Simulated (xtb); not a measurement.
# the pair F···AlSiH2Cl2 at GFN0-xTB

We compute a structure relaxation of the pair F···AlSiH2Cl2. 

Program for the calculation: xtb 6.7.1.

1 further run of the same task is left out (set aside as unsound or not needed).

**1. The molecule**

AlSiH2Cl2F: 7 atoms, total charge 0, spin state singlet. The run starts from this shape.

Bond lengths: Si2–Cl3 2.057 Å, Si2–Al4 2.440 Å, Al4–Cl5 2.011 Å, Si2–H6 1.468 Å, Al4–H7 1.548 Å. Angles: Cl3–Si2–Al4 98.7°, Si2–Al4–Cl5 123.8°, Cl3–Si2–H6 105.1°, Al4–Si2–H6 131.2°, Si2–Al4–H7 115.9°, Cl5–Al4–H7 120.3°.

**2. A geometry optimisation at GFN0-xTB**

Contents of in.coord:

```
$coord angs
    -2.4193450    -0.8474850    -2.8105230  F
    -0.6173070    -0.8306570    -0.1053200  Si
     1.0262780    -1.9778460    -0.5681590  Cl
     0.5257150     1.2682830     0.3848950  Al
     2.2842950     1.8004940    -0.4315000  Cl
    -1.4612930    -1.6904780     0.7330650  H
    -0.1780480     2.2013740     1.3993600  H
$end
```

The run is started by

```sh
$ xtb in.coord --gfn 0 -o lax > in.out
```

What it wrote:

```text
* xtb version 6.7.1
[...]
          :  # basis functions                  48          :
[...]
          :  # electrons                        30          :
[...]
 Zeroth order Hamiltonian       ...        0 min,  0.000 sec ( 15.246%)
[...]
   *** GEOMETRY OPTIMIZATION CONVERGED AFTER 39 ITERATIONS ***
[...]
         ::                     SUMMARY                     ::
         :::::::::::::::::::::::::::::::::::::::::::::::::::::
         :: total energy             -16.852365180465 Eh    ::
         :: gradient norm              0.001602621273 Eh/a0 ::
         :: HOMO-LUMO gap              2.497913553953 eV    ::
         ::.................................................::
         :: H0 energy                -16.791220088446 Eh    ::
         :: repulsion energy           0.055023620297 Eh    ::
         :: electrostat energy        -0.114032390171 Eh    ::
         :: -> Gsolv                   0.000000000000 Eh    ::
         ::    -> Gsasa                0.000000000000 Eh    ::
         ::    -> Gshift               0.000000000000 Eh    ::
         :: dispersion energy         -0.002136322145 Eh    ::
         :: short-range corr.          0.000000000000 Eh    ::
         :: add. restraining           0.000000000000 Eh    ::
         :: total charge              -0.000000000000 e     ::
         :::::::::::::::::::::::::::::::::::::::::::::::::::::
[...]
        15        2.0000           -0.4021138             -10.9421 (HOMO)
        16                         -0.3103172              -8.4442 (LUMO)
[...]
     #   Z          covCN         q      C6AA      α(0)
     1   9          0.671    -0.236    11.675     3.938
     2  14          2.638     0.457   201.561    30.433
     3  17          0.804    -0.269   105.567    15.705
     4  13          3.227     0.300   139.619    23.009
     5  17          0.767    -0.212   103.673    15.563
     6   1          0.921    -0.054     4.182     3.198
     7   1          0.876     0.013     2.851     2.644
[...]
     #   Z sym  total        # sym  WBO       # sym  WBO       # sym  WBO
 ---------------------------------------------------------------------------
     1   9      0.806 --     4      0.787
     2  14      2.928 --     3      1.159     6      0.883     4      0.849
     3  17      1.190 --     2      1.159
     4  13      3.367 --     2      0.849     7      0.846     5      0.842
                             1      0.787
     5  17      0.886 --     4      0.842
     6   1      0.934 --     2      0.883
     7   1      0.878 --     4      0.846
 ---------------------------------------------------------------------------
[...]
          | TOTAL ENERGY              -16.852365180465 Eh   |
          | GRADIENT NORM               0.001602621273 Eh/α |
          | HOMO-LUMO GAP               2.497913553953 eV   |
           -------------------------------------------------
[...]
```

Standard error:

```text
normal termination of xtb
```

Wall time 0.13 s (1 thread of Arm Neoverse V1, shared host).

Steps, from the record of the run:

```csv
step,energy from the first frame kept (eV)
0,0.0000
2,-0.2090
4,-0.3288
6,-0.3875
8,-0.4033
10,-0.4113
12,-0.4135
14,-0.4144
16,-0.4188
18,-0.4513
20,-0.6104
22,-0.7336
24,-1.7247
26,-1.8413
28,-1.9253
30,-1.9476
32,-1.9653
34,-1.9776
36,-1.9806
38,-1.9812
```

After the run. Bond lengths: Si2–Cl3 2.024 Å, F1–Al4 1.705 Å, Si2–Al4 2.371 Å, Al4–Cl5 2.119 Å, Si2–H6 1.451 Å, Al4–H7 1.570 Å. Angles: Cl3–Si2–Al4 127.9°, F1–Al4–Si2 107.3°, F1–Al4–Cl5 107.5°, Si2–Al4–Cl5 119.0°, Cl3–Si2–H6 101.6°, Al4–Si2–H6 130.5°, F1–Al4–H7 101.0°, Si2–Al4–H7 106.5°, Cl5–Al4–H7 113.9°.

**3. Summary of results**

At GFN0-xTB:

```
                      quantity         value
       total energy at the end  -16.85237 Eh
                 dipole moment        9.00 D
                   HOMO energy     -10.94 eV
                   LUMO energy      -8.44 eV
                 HOMO–LUMO gap       2.50 eV
             dispersion energy  -5.61 kJ/mol
mean polarisability (D4 model)    94.5 bohr³
```

What this shows: At the final geometry: Bond lengths: Si2–Cl3 2.024 Å, F1–Al4 1.705 Å, Si2–Al4 2.371 Å, Al4–Cl5 2.119 Å, Si2–H6 1.451 Å, Al4–H7 1.570 Å. Angles: Cl3–Si2–Al4 127.9°, F1–Al4–Si2 107.3°, F1–Al4–Cl5 107.5°, Si2–Al4–Cl5 119.0°, Cl3–Si2–H6 101.6°, Al4–Si2–H6 130.5°, F1–Al4–H7 101.0°, Si2–Al4–H7 106.5°, Cl5–Al4–H7 113.9°. The optimisation took 39 steps and changed the energy by -1.981 eV. Bonds broke or formed on the way.
